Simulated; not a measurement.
# NaZr: a trial structure relaxed

Where does NaZr go from the start given, zinc blende type (F-43m, No. 216)?

Program: an electronic-structure code. Level of theory: DFT PBE, scalar-relativistic, plane waves, PAW. These are calculated values, not measurements.

## 1. The starting structure

It takes space group F-43m (No. 216, cubic). The conventional cell has a = 5.486 Å, b = 5.486 Å, c = 5.486 Å, α = 90.00°, β = 90.00°, γ = 90.00°. Na (site symmetry -43m) is surrounded by 4 Zr at 2.38 Å. Around Zr (site symmetry -43m) lie 4 Na at 2.38 Å.

As a file:

```cif
data_structure
_symmetry_space_group_name_H-M 'P 1'
_symmetry_Int_Tables_number 1
_cell_length_a 3.8794
_cell_length_b 3.8794
_cell_length_c 3.8794
_cell_angle_alpha 60.000
_cell_angle_beta 60.000
_cell_angle_gamma 60.000
_cell_volume 41.28
loop_
_atom_site_label
_atom_site_type_symbol
_atom_site_fract_x
_atom_site_fract_y
_atom_site_fract_z
_atom_site_occupancy
Na1 Na 0.00000 0.00000 0.00000 1
Zr1 Zr 0.75000 0.75000 0.75000 1
```

## 2. A first look at the start

File input.yaml:

```yaml
crystal:
  lattice:
    - [0.0, 2.7431375787, 2.7431375787]
    - [2.7431375787, 0.0, 2.7431375787]
    - [2.7431375787, 2.7431375787, 0.0]
  atoms:
    - { symbol: Na, position: [0.0, 0.0, 0.0] }
    - { symbol: Zr, position: [0.75, 0.75, 0.75] }
basis:
  ecutwfc: 420
kpoints:
  mp_grid: { grid: [6, 6, 6] }
hamiltonian:
  xc: pbe
scf:
  occupations: { method: gaussian, width: 0.1 }
  lower_state_search: "off"
output:
  forces: true
  stress: true
  eigenvalues: true
```

Started as:

```sh
$ dft run input.yaml --threads 1 --pin off --max-ram 2560MiB --backend cpu --events-out ev --progress --plain --runs-dir out
```

The program printed:

```text
[... 32 lines left out ...]
SCF 1 converged in 7 iterations: F = -5663.907930 eV  dr2 = 6.03e-9
SCF converged after 7 iterations
Free energy (F): -5663.907930 eV
Harris-Foulkes:  -5663.907930 eV  (|F-HF|=8.49e-10)
Internal energy: -5663.885058 eV  (E = F + TS)
E sigma→0 (E₀):  -5663.896494 eV
Entropy (-TS):   -0.022872 eV (-11.436 meV/atom)
Fermi energy:    10.361636 eV
--- Per-component energies (eV) ---
  E_band       = -317.274196
  E_kinetic    = 458.227223
  E_local      = -2031.767473  (includes V_loc(G=0)·N_el)
  E_nonlocal   = 200.939699
  E_hartree    = 708.630621
  E_xc         = -200.507750
  E_vxc        = -240.998475  (∫ρ·V_xc dr)
  E_paw        = -3218.292030  (= ΣΔE_a)
  E_vpaw       = -120.936021  (= ΣTr[D̂ρ^β])
  E_aug_tail   = -0.000008  (compensation charges beyond the density's cutoff)
  E_ewald      = -1581.115341
  E_smearing   = -0.022872  (= −TS)
  E_closure    = -0.000000  (closes the sum)
  Σ components = -5663.907930   (vs F -5663.907930, Δ=0.00e0)
--- Forces (eV/Å), atoms counted from 1 ---
  atom   1  Na     0.00000000    -0.00000000    -0.00000000
  atom   2  Zr    -0.00000000     0.00000000    -0.00000000
  max |Σ_I F_I| component: 2.04e-16 eV/Å
--- Stress (GPa, compression-positive) ---
       23.861730       0.000000      -0.000000
        0.000000      23.861730      -0.000000
        0.000000      -0.000000      23.861730
  P = ⅓ Tr σ = 23.8617 GPa (238.617 kbar)
--- Band table (eV; the first three rows and the last of 16) ---
  k-point 0: bands = ["-43.6705", "-39.0937", "-17.3225", "-17.3225", "-17.3225", "-15.4779", "-15.4779", "-15.4779", "5.5527", "10.5785", "10.5785", "10.5785", "11.3219", "11.3219", "19.5659"]
  k-point 1: bands = ["-43.6661", "-39.0985", "-17.3542", "-17.3481", "-17.3481", "-15.4708", "-15.4527", "-15.4527", "6.0668", "10.3681", "10.6604", "10.6604", "11.3107", "11.3107", "17.7322"]
  k-point 2: bands = ["-43.6575", "-39.1080", "-17.4201", "-17.3973", "-17.3973", "-15.4520", "-15.4044", "-15.4044", "7.3372", "10.0276", "10.4543", "10.4543", "11.8440", "11.8440", "15.2009"]
  k-point 15: bands = ["-43.6473", "-39.1191", "-17.5675", "-17.5436", "-17.2533", "-15.6138", "-15.2758", "-15.2753", "8.5039", "9.2548", "10.6538", "11.4102", "12.5473", "13.9454", "14.1317"]
```

Run time: 1.2 s. Hardware: 1 thread of Arm Neoverse V1, shared host; peak memory 0.28 GiB.

Read-out: pressure 23.9 GPa, largest force 0.00 eV/Å, gap on this mesh none (metal). Stress or forces are large, so a loose relaxation on a coarse mesh comes first.

## 3. Coarse relaxation

Edit input.yaml of step 2 so:

```diff
@@ -21 +21,6 @@
   eigenvalues: true
+relax:
+  adjacent_minimum: "off"
+  f_tol: 0.04
+  max_steps: 70
+  cell: { stress_tol: 0.4 }
```

Started as:

```sh
$ dft run input.yaml --threads 1 --pin off --max-ram 2560MiB --backend cpu --events-out ev --progress --plain --runs-dir out
```

The program printed:

```text
Warning: RAYON_NUM_THREADS=1 ignored (pool sized by the plan → 1); use --threads N
Engine: dft, aarch64-unknown-linux-gnu
Pseudopotentials: kind: paw
Pseudopotential: Na, paw, valence charge 9, recommended cutoff 420 eV (normal), Na.paw
Pseudopotential: Zr, paw, valence charge 12, recommended cutoff 420 eV (normal), Zr.paw
Functional definition: PBE
  parameter kappa = 0.804
  parameter beta = 0.06672455060314922
  exchange = pbe_x(kappa = kappa, mu = beta*pi^2/3)
  correlation = pbe_c(beta = beta)
Crystal: 2 atoms, lattice volume = 41.283 Å³
Basis set: ecut = 420 eV, 869 PW (Γ), exchange–correlation on 54×54×54 points (8 copies of the dense FFT grid, shifted against one another)
Bands: 15, of which v1, the nominal top of the filled ones, is band 11 counted from 1 (10 counted from 0)
Symmetry: 24 space group operations
Space group: F-43m (ITA 216), of the structure as read, at distance tolerance 3.5e-5 Å
k-points: 16 of 216 (time reversal used)
Non-local potential: Na, projectors of the file, l = 0: 3, l = 1: 2, l = 2: 1
Non-local potential: Zr, projectors of the file, l = 0: 3, l = 1: 2, l = 2: 2, l = 3: 2
PAW form: soft (Blöchl's): semilocal exchange-correlation on the pseudo side does not see the compensation charge
PAW one-centre angular grid: Na, 110 points (default); XC on 64 Gauss nodes
PAW one-centre angular grid: Zr, 590 points (default); XC on 64 Gauss nodes
Initial density: superposition of atomic densities (neutral atoms: chi_scale 0, normalization atom), corrected by the library's trained network
Initial wavefunctions: pseudopotential atomic-orbital guess
Functional: x = pbe(κ = 0.804, μ = 0.2195149727645171), c = pbe(β = 0.06672455060314922)
SCF iter   1: F=—  HF=-5663.919352 eV  |F-HF|=—  |Δ(HF+E_count)|=         —  Δρ=1.01e-2  dr2=5.52e-2  ethr=1.77e-3  ⟨swp⟩=5.1  Hψ=1131  notcnv=0
preconditioner: auto → Kerker (q_TF=auto, 2.438 Å⁻¹)  [metal: Δε(μ)=0.063 eV  Ē_g=3.360 eV  σ=0.100 eV  W_gap=0.33  n_scr=14 (ndim 8)  ℏωp=12.9 eV  f_vac=0.000  D(μ)=4.71/eV (n_scr^D=58)]
SCF iter   2: F=—  HF=-5663.910923 eV  |F-HF|=—  |Δ(HF+E_count)|=   8.43e-3  Δρ=5.85e-3  dr2=1.88e-2  ethr=2.63e-4  ⟨swp⟩=1.2  Hψ=371  notcnv=0
SCF iter   3: F=—  HF=-5663.908037 eV  |F-HF|=—  |Δ(HF+E_count)|=   2.89e-3  Δρ=1.39e-3  dr2=1.13e-3  ethr=8.96e-5  ⟨swp⟩=2.0  Hψ=282  notcnv=0
SCF iter   4: F=—  HF=-5663.907887 eV  |F-HF|=—  |Δ(HF+E_count)|=   1.50e-4  Δρ=4.79e-4  dr2=1.32e-4  ethr=5.37e-6  ⟨swp⟩=2.6  Hψ=418  notcnv=0
SCF iter   5: F=—  HF=-5663.907866 eV  |F-HF|=—  |Δ(HF+E_count)|=   2.04e-5  Δρ=1.36e-4  dr2=8.08e-6  ethr=6.27e-7  ⟨swp⟩=2.1  Hψ=336  notcnv=0
SCF iter   6: F=—  HF=-5663.907930 eV  |F-HF|=—  |Δ(HF+E_count)|=   6.33e-5  Δρ=2.60e-5  dr2=2.13e-7  ethr=3.85e-8  ⟨swp⟩=2.1  Hψ=277  notcnv=0
SCF iter   7: F=-5663.907930 eV  HF=-5663.907930 eV  |F-HF|=8.49e-10  |Δ(HF+E_count)|=   5.50e-8  Δρ=4.40e-6  dr2=6.03e-9  ethr=4.76e-10  ⟨swp⟩=5.1  Hψ=1023  notcnv=0
SCF 1 converged in 7 iterations: F = -5663.907930 eV  dr2 = 6.03e-9
relax step   1: F+E_penalty+E_count = -5663.90792983 eV  Δ(F+E_penalty+E_count) = +0.000e0 eV  max|allowed force component| = 9.483e-17 eV/Å  Δτ_max = 0.0000 Å  P = +23.862 GPa  Ω = 41.283 Å³  (7 SCF iters, dr2 threshold 1.00e-7 eV, accepted)
Crystal: 2 atoms, lattice volume = 47.620 Å³
Basis set: ecut = 420 eV, 941 PW (Γ), exchange–correlation on 54×54×54 points (8 copies of the dense FFT grid, shifted against one another)
Initial density: handed on by an earlier stage of this run
Initial wavefunctions: those handed on with the density
iter 1 solved again at ethr=1.48e-4 eV; its pass at ethr=3.10e-3 eV (dr2=3.11e-2 eV) is discarded
SCF iter   1: F=—  HF=-5664.636217 eV  |F-HF|=—  |Δ(HF+E_count)|=         —  Δρ=6.20e-3  dr2=3.11e-2  ethr=1.48e-4  ⟨swp⟩=1.0  Hψ=1431  notcnv=0
preconditioner: auto → Kerker (q_TF=auto, 2.380 Å⁻¹)  [metal: Δε(μ)=0.072 eV  Ē_g=2.972 eV  σ=0.100 eV  W_gap=0.39  n_scr=14 (ndim 8)  ℏωp=12.0 eV  f_vac=0.000  D(μ)=4.59/eV (n_scr^D=58)]
SCF iter   2: F=—  HF=-5664.629833 eV  |F-HF|=—  |Δ(HF+E_count)|=   6.38e-3  Δρ=4.16e-3  dr2=1.55e-2  ethr=1.48e-4  ⟨swp⟩=1.0  Hψ=240  notcnv=0
SCF iter   3: F=—  HF=-5664.623839 eV  |F-HF|=—  |Δ(HF+E_count)|=   5.99e-3  Δρ=9.16e-4  dr2=8.61e-4  ethr=7.36e-5  ⟨swp⟩=2.0  Hψ=282  notcnv=0
SCF iter   4: F=—  HF=-5664.623500 eV  |F-HF|=—  |Δ(HF+E_count)|=   3.40e-4  Δρ=3.44e-4  dr2=5.14e-5  ethr=4.10e-6  ⟨swp⟩=2.0  Hψ=324  notcnv=0
SCF iter   5: F=—  HF=-5664.623506 eV  |F-HF|=—  |Δ(HF+E_count)|=   6.85e-6  Δρ=5.08e-5  dr2=1.19e-6  ethr=2.45e-7  ⟨swp⟩=2.0  Hψ=279  notcnv=0
SCF iter   6: F=-5664.623507 eV  HF=-5664.623507 eV  |F-HF|=1.69e-8  |Δ(HF+E_count)|=   3.56e-7  Δρ=1.07e-5  dr2=4.58e-8  ethr=9.52e-10  ⟨swp⟩=5.1  Hψ=1105  notcnv=0
SCF 2 converged in 6 iterations: F = -5664.623507 eV  dr2 = 4.58e-8
relax step   2: F+E_penalty+E_count = -5664.62350685 eV  Δ(F+E_penalty+E_count) = -7.156e-1 eV  max|allowed force component| = 9.021e-17 eV/Å  Δτ_max = 0.0000 Å  P = +13.332 GPa  Ω = 47.620 Å³  energy of the carried Pulay correction = -6.054e-4 eV  (6 SCF iters, dr2 threshold 2.00e-7 eV, accepted)
Crystal: 2 atoms, lattice volume = 54.574 Å³
Basis set: ecut = 420 eV, 1067 PW (Γ), exchange–correlation on 54×54×54 points (8 copies of the dense FFT grid, shifted against one another)
iter 1 solved again at ethr=1.10e-4 eV; its pass at ethr=3.10e-3 eV (dr2=2.32e-2 eV) is discarded
SCF iter   1: F=—  HF=-5665.056017 eV  |F-HF|=—  |Δ(HF+E_count)|=         —  Δρ=4.70e-3  dr2=2.32e-2  ethr=1.10e-4  ⟨swp⟩=1.0  Hψ=1425  notcnv=0
preconditioner: auto → Kerker (q_TF=auto, 2.327 Å⁻¹)  [metal: Δε(μ)=0.008 eV  Ē_g=2.587 eV  σ=0.100 eV  W_gap=0.04  n_scr=14 (ndim 8)  ℏωp=11.2 eV  f_vac=0.000  D(μ)=5.55/eV (n_scr^D=64)]
SCF iter   2: F=—  HF=-5665.051376 eV  |F-HF|=—  |Δ(HF+E_count)|=   4.64e-3  Δρ=3.17e-3  dr2=1.14e-2  ethr=1.10e-4  ⟨swp⟩=1.0  Hψ=240  notcnv=0
SCF iter   3: F=—  HF=-5665.046896 eV  |F-HF|=—  |Δ(HF+E_count)|=   4.48e-3  Δρ=7.52e-4  dr2=7.24e-4  ethr=5.45e-5  ⟨swp⟩=1.9  Hψ=274  notcnv=0
SCF iter   4: F=—  HF=-5665.046623 eV  |F-HF|=—  |Δ(HF+E_count)|=   2.74e-4  Δρ=2.87e-4  dr2=4.27e-5  ethr=3.45e-6  ⟨swp⟩=2.0  Hψ=326  notcnv=0
SCF iter   5: F=—  HF=-5665.046590 eV  |F-HF|=—  |Δ(HF+E_count)|=   3.28e-5  Δρ=5.26e-5  dr2=1.78e-6  ethr=2.03e-7  ⟨swp⟩=2.6  Hψ=361  notcnv=0
SCF iter   6: F=-5665.046590 eV  HF=-5665.046590 eV  |F-HF|=4.90e-8  |Δ(HF+E_count)|=   2.73e-7  Δρ=1.39e-5  dr2=9.62e-8  ethr=9.52e-10  ⟨swp⟩=5.1  Hψ=1034  notcnv=0
SCF 3 converged in 6 iterations: F = -5665.046590 eV  dr2 = 9.62e-8
relax step   3: F+E_penalty+E_count = -5665.04659026 eV  Δ(F+E_penalty+E_count) = -4.231e-1 eV  max|allowed force component| = 7.286e-17 eV/Å  Δτ_max = 0.0000 Å  P = +6.753 GPa  Ω = 54.574 Å³  energy of the carried Pulay correction = -1.179e-3 eV  (6 SCF iters, dr2 threshold 2.00e-7 eV, accepted)
[... 11 lines left out ...]
relax step   4: F+E_penalty+E_count = -5665.24917912 eV  Δ(F+E_penalty+E_count) = -2.026e-1 eV  max|allowed force component| = 4.799e-17 eV/Å  Δτ_max = 0.0000 Å  P = +2.202 GPa  Ω = 62.087 Å³  energy of the carried Pulay correction = -1.713e-3 eV  (6 SCF iters, dr2 threshold 2.00e-7 eV, accepted)
[... 11 lines left out ...]
relax step   5: F+E_penalty+E_count = -5665.28065801 eV  Δ(F+E_penalty+E_count) = -3.148e-2 eV  max|allowed force component| = 3.585e-17 eV/Å  Δτ_max = 0.0000 Å  P = +0.153 GPa  Ω = 66.508 Å³  energy of the carried Pulay correction = -1.994e-3 eV  (6 SCF iters, dr2 threshold 2.00e-7 eV, accepted)
[... 12 lines left out ...]
relax step   6: F+E_penalty+E_count = -5665.32441110 eV  Δ(F+E_penalty+E_count) = -4.375e-2 eV  max|allowed force component| = 4.279e-17 eV/Å  Δτ_max = 0.0000 Å  P = +1.244 GPa  Ω = 66.508 Å³  stress off target by 1.24e0 GPa  SCF on the basis re-selected at this cell (its energy is not comparable with the rows above)  (7 SCF iters)
[... 11 lines left out ...]
relax step   7: F+E_penalty+E_count = -5665.33999822 eV  Δ(F+E_penalty+E_count) = -1.559e-2 eV  max|allowed force component| = 3.816e-17 eV/Å  Δτ_max = 0.0000 Å  P = +0.425 GPa  Ω = 69.593 Å³  energy of the carried Pulay correction = -1.726e-4 eV  (5 SCF iters, dr2 threshold 2.00e-7 eV, accepted)
[... 10 lines left out ...]
relax step   8: F+E_penalty+E_count = -5665.34233944 eV  Δ(F+E_penalty+E_count) = -2.341e-3 eV  max|allowed force component| = 9.541e-18 eV/Å  Δτ_max = 0.0000 Å  P = +0.046 GPa  Ω = 71.306 Å³  energy of the carried Pulay correction = -2.990e-4 eV  (5 SCF iters, dr2 threshold 2.00e-7 eV, accepted)
iter 1 solved again at ethr=1.91e-8 eV; its pass at ethr=3.10e-3 eV (dr2=4.01e-6 eV) is discarded
SCF iter   1: F=—  HF=-5665.341611 eV  |F-HF|=—  |Δ(HF+E_count)|=         —  Δρ=3.51e-4  dr2=2.49e-6  ethr=1.91e-8  ⟨swp⟩=3.1  Hψ=1884  notcnv=0
preconditioner: auto → Kerker (q_TF=auto, 2.225 Å⁻¹)  [metal: Δε(μ)=0.062 eV  Ē_g=1.960 eV  σ=0.100 eV  W_gap=0.31  n_scr=14 (ndim 8)  ℏωp=9.8 eV  f_vac=0.000  D(μ)=5.71/eV (n_scr^D=58)]
SCF iter   2: F=—  HF=-5665.342316 eV  |F-HF|=—  |Δ(HF+E_count)|=   7.05e-4  Δρ=1.78e-4  dr2=5.62e-7  ethr=1.18e-8  ⟨swp⟩=2.0  Hψ=279  notcnv=0
SCF iter   3: F=—  HF=-5665.342547 eV  |F-HF|=—  |Δ(HF+E_count)|=   2.31e-4  Δρ=2.53e-5  dr2=1.77e-8  ethr=2.67e-9  ⟨swp⟩=2.1  Hψ=339  notcnv=0
SCF iter   4: F=—  HF=-5665.342552 eV  |F-HF|=—  |Δ(HF+E_count)|=   4.62e-6  Δρ=2.12e-6  dr2=3.85e-9  ethr=8.43e-11  ⟨swp⟩=2.0  Hψ=386  notcnv=0
SCF iter   5: F=-5665.342552 eV  HF=-5665.342552 eV  |F-HF|=3.67e-10  |Δ(HF+E_count)|=   5.94e-9  Δρ=6.01e-7  dr2=6.60e-10  ethr=6.10e-12  ⟨swp⟩=4.0  Hψ=810  notcnv=0
SCF 9 converged in 5 iterations: F = -5665.342552 eV  dr2 = 6.60e-10
relax step   9: F+E_penalty+E_count = -5665.34255196 eV  Δ(F+E_penalty+E_count) = -2.125e-4 eV  max|allowed force component| = 1.099e-17 eV/Å  Δτ_max = 0.0000 Å  P = +0.040 GPa  Ω = 71.306 Å³  stress off target by 3.98e-2 GPa  SCF on the basis re-selected at this cell (its energy is not comparable with the rows above)  (5 SCF iters)
basis re-selected at this cell: Δ(F+E_penalty+E_count) = -2.125e-4 eV, ΔP = -0.006 GPa vs the last step (what re-selecting the basis moved, of the pressure what is left beyond the Pulay correction that the steps carried, after the strain that the cell walked since its last selection, with what the two solves' SCF thresholds leave and, on support functions, any second-order correction that the steps lacked; it is no measure of the basis error at this ecutwfc). This SCF's stress stands 3.98e-2 GPa from its target on what of the cell is left free (relax.cell.stress_tol is 4.00e-1 GPa) and its largest allowed force component is 1.10e-17 eV/Å (relax.f_tol is 4.00e-2 eV/Å): within both
SCF converged after 5 iterations
Free energy (F): -5665.342552 eV
Harris-Foulkes:  -5665.342552 eV  (|F-HF|=3.67e-10)
Internal energy: -5665.314032 eV  (E = F + TS)
E sigma→0 (E₀):  -5665.328292 eV
Entropy (-TS):   -0.028520 eV (-14.260 meV/atom)
Fermi energy:    4.621687 eV
--- Per-component energies (eV) ---
  E_band       = -425.580562
  E_kinetic    = 447.887211
  E_local      = -2444.570290  (includes V_loc(G=0)·N_el)
  E_nonlocal   = 198.992508
  E_hartree    = 863.674036
  E_xc         = -195.713427
  E_vxc        = -234.458836  (∫ρ·V_xc dr)
  E_paw        = -3217.796085  (= ΣΔE_a)
  E_vpaw       = -120.778998  (= ΣTr[D̂ρ^β])
  E_aug_tail   = -0.000007  (compensation charges beyond the density's cutoff)
  E_ewald      = -1317.787979
  E_smearing   = -0.028520  (= −TS)
  E_closure    = 0.000000  (closes the sum)
  Σ components = -5665.342552   (vs F -5665.342552, Δ=0.00e0)
--- Forces (eV/Å), atoms counted from 1 ---
  atom   1  Na     0.00000000    -0.00000000    -0.00000000
  atom   2  Zr    -0.00000000     0.00000000     0.00000000
  max |Σ_I F_I| component: 1.97e-17 eV/Å
--- Stress (GPa, compression-positive) ---
        0.039755       0.000000       0.000000
        0.000000       0.039755       0.000000
        0.000000       0.000000       0.039755
  P = ⅓ Tr σ = 0.0398 GPa (0.398 kbar)
--- Band table (eV; the first three rows and the last of 16) ---
  k-point 0: bands = ["-47.6619", "-45.4366", "-23.4360", "-23.4360", "-23.4360", "-19.6056", "-19.6056", "-19.6056", "1.0437", "4.7309", "4.7309", "4.7309", "5.3131", "5.3131", "11.3769"]
  k-point 1: bands = ["-47.6616", "-45.4368", "-23.4391", "-23.4371", "-23.4371", "-19.6060", "-19.6048", "-19.6048", "1.3705", "4.6180", "4.8081", "4.8081", "5.2901", "5.2901", "9.6214"]
  k-point 2: bands = ["-47.6611", "-45.4372", "-23.4453", "-23.4393", "-23.4393", "-19.6066", "-19.6031", "-19.6031", "2.2497", "4.4093", "4.8002", "4.8002", "5.4743", "5.4743", "7.2713"]
  k-point 15: bands = ["-47.6605", "-45.4377", "-23.4493", "-23.4462", "-23.4406", "-19.6120", "-19.5993", "-19.5985", "3.8317", "4.1469", "4.5651", "5.1613", "5.7079", "6.0361", "6.4905"]
--- Relaxed structure (7 steps of the walk, 7 accepted, 2 SCFs on fresh bases) ---
  F+E_penalty+E_count = -5665.34255196 eV   max|allowed force component| = 1.099e-17 eV/Å   (the final SCF, on the basis selected at the relaxed cell)
  cell:  # Å, volume = 71.3061 Å³
    - [-7.169587960481067e-33, 3.29128583449352, 3.2912858344935203]
    - [3.29128583449352, -1.2488956505846445e-32, 3.2912858344935203]
    - [3.29128583449352, 3.29128583449352, -1.1164159845194806e-32]
  atoms:
    - { symbol: Na, position: [-1.5859193185814996e-33, 1.9720689151740896e-33, 1.77241202148133e-33] }
    - { symbol: Zr, position: [0.7499999999999998, 0.7499999999999998, 0.7499999999999998] }
```

Run time: 14 s. Hardware: 1 thread of Arm Neoverse V1, shared host; peak memory 0.32 GiB.

Relaxation path:

```csv
step,energy from step 1 (eV/cell),largest force component (eV/Å),pressure (GPa),volume (Å³)
1,0.0000,0.0000,23.86,41.28
2,-0.7156,0.0000,13.33,47.62
3,-1.1387,0.0000,6.75,54.57
4,-1.3412,0.0000,2.20,62.09
5,-1.3727,0.0000,0.15,66.51
6,-1.4165,0.0000,1.24,66.51
7,-1.4321,0.0000,0.42,69.59
8,-1.4344,0.0000,0.05,71.31
9,-1.4346,0.0000,0.04,71.31
```

Step 1 is the start. Steps 6, 9 each repeat the geometry before them on a plane-wave basis chosen anew, so the energy can jump there without any move.

Lengths and angles in the start's conventional setting:

|  | before | after | change |
| --- | --- | --- | --- |
| a (Å) | 5.486 | 6.583 | +20.0 % |
| b (Å) | 5.486 | 6.583 | +20.0 % |
| c (Å) | 5.486 | 6.583 | +20.0 % |
| volume (Å³/atom) | 20.64 | 35.65 | +72.7 % |
| shortest distance (Å) | 2.376 | 2.850 | +20.0 % |
| space group (0.01 Å) | F-43m | F-43m | same |

Forces and stress were held to the start's 24 operations: a distortion of lower symmetry was not tested.

(Continued in part 2 of 2.)
